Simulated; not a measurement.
# BeNa− (triplet): from Hartree-Fock to the top rungs at distance Be1–Na2 = 7.528 Å, aug-cc-pVTZ

Aim: climb from Hartree-Fock through coupled cluster for BeNa− (triplet) at one geometry and basis, and see what each rung misses.

Program: an electronic-structure code, Gaussian basis. Level of theory: aug-cc-pVTZ, core rule «outside noble gas», up to 6 orbitals frozen. These are calculated values, not measurements.

Plan: UHF; CCSD(T) on ROHF; CCSD(T) on UHF; BCCD(T) on ROHF; CCSDT(Q) on ROHF; CCSDT(Q) on UHF; Full CI.

46 further runs of the same task are left out: 22 for a known fault of the program, 18 that didn't finish, 6 set aside as unsound or not needed.

**1. What is computed**

The geometry derives from a PBE0/def2-TZVPD stationary point (not a proven minimum). One bond is set to the value named and the two fragments are kept rigid.

2 atoms, charge -1, spin multiplicity 3.

Atoms are counted from 1 here; the program's logs count them from 0.

No contacts short enough for the rule that draws bonds.

**2. UHF**

File in.yaml:

```yaml
crystal:
  periodic: [false, false, false]
  atoms:
    - {symbol: Be, position_ang: [0.000000, 0.000000, 0.000000]}
    - {symbol: Na, position_ang: [0.000000, 0.000000, 7.528000]}
basis:
  gaussian: {orbitals: aug-cc-pVTZ}
total_charge: -1
magnetization: {spin_polarized: true, initial_magnetization: 2}
hamiltonian: {xc: hf}
output: {orbitals: {seedname: orbitals}}
```

The run is started by

```
$ dft run in.yaml --threads 1 --pin off --events-out ev --progress --plain --max-ram 2393MiB
```

The runs that follow: CCSD(T) on ROHF; CCSD(T) on UHF; BCCD(T) on ROHF; CCSDT(Q) on ROHF; CCSDT(Q) on UHF; Full CI.

Before running them: what should the planned runs give, taken together? Wanted: FCI from the RHF energy; RMP2 from FCI; UMP2 from FCI; RCCSD from FCI; RCCSD(T) from FCI; UCCSD(T) from FCI; RCCSDT(Q) from FCI; UCCSDT(Q) from FCI; T1 diagnostic.

The runs gave:

```
                         quantity                                                                            value
          FCI from the ROHF energy                                                                       -1.4001 eV
                    RMP2 from FCI                                                                  +13.07 kcal/mol
                    UMP2 from FCI                                                                  +14.76 kcal/mol
                   RCCSD from FCI                                                                   +0.48 kcal/mol
                RCCSD(T) from FCI                                                                   +0.19 kcal/mol
                UCCSD(T) from FCI                                                                   +0.17 kcal/mol
               RCCSDT(Q) from FCI                                                                    0.00 kcal/mol
               UCCSDT(Q) from FCI                                                                   -0.01 kcal/mol
levels within 1 kcal/mol (43 meV)  RCCSD, UCCSD, RCCSD(T), UCCSD(T), BCCD(T), RCCSDT, UCCSDT, RCCSDT(Q), UCCSDT(Q)
                    T1 diagnostic                                                                            0.111
   effectively unpaired electrons                                                                             2.15
```

**Reading.** RCCSD(T) lands +0.19 kcal/mol from the yardstick (0.6 % of the correlation energy). The occupations are near whole numbers, but T1 = 0.111 shows that the orbitals relax strongly. Coupled cluster took another determinant than the lowest Hartree-Fock one. These misses are within one basis, not against nature; the frozen cores of restricted and unrestricted runs differ, which can shift their rows. The highest orbital lies above zero: the basis alone holds the extra electron.

Levels on UHF freeze UHF's core orbitals, full CI those of ROHF, so the U rows can settle a little off it for that reason alone.

The ROHF row is the lowest solution found; coupled cluster stands on another one, 0.02 eV higher.

Time and hardware: 7 timed runs behind this (inputs of 2 atoms) needed 19 s to 7.7 min of wall time each (median 4 min), on one thread of Arm Neoverse V1. For example: BCCD(T)/aug-cc-pVTZ, 93 s; CCSD(T)/aug-cc-pVTZ (2 runs), 1.9 to 5.8 min each; CCSDT(Q)/aug-cc-pVTZ (2 runs), 4 to 7.7 min each. This isn't a like-for-like benchmark. The hosts were shared with other jobs. The program was a development build.
